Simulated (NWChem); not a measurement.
```csv
,SMILES,formula,geometry optimised at
A,O=S(=O)=O,SO3,PBE0/def2-SVP
B,[Li][Cl],LiCl,B3LYP/6-31G* (spherical d)
C,[Cl][In],"InCl, singlet",PBE0/def2-SVP
D,C#CCCC,C5H8,PBE0/def2-SVP
```

**Question.** Rank by dipole moment, lowest first, as NWChem gives it at B3LYP/def2-SVPD; def2 core potentials past Kr. Flexible species stand in one conformer each, which need not be the lowest.

**Answer.** A (0.00 D), D (0.86 D), C (3.77 D), B (7.17 D)
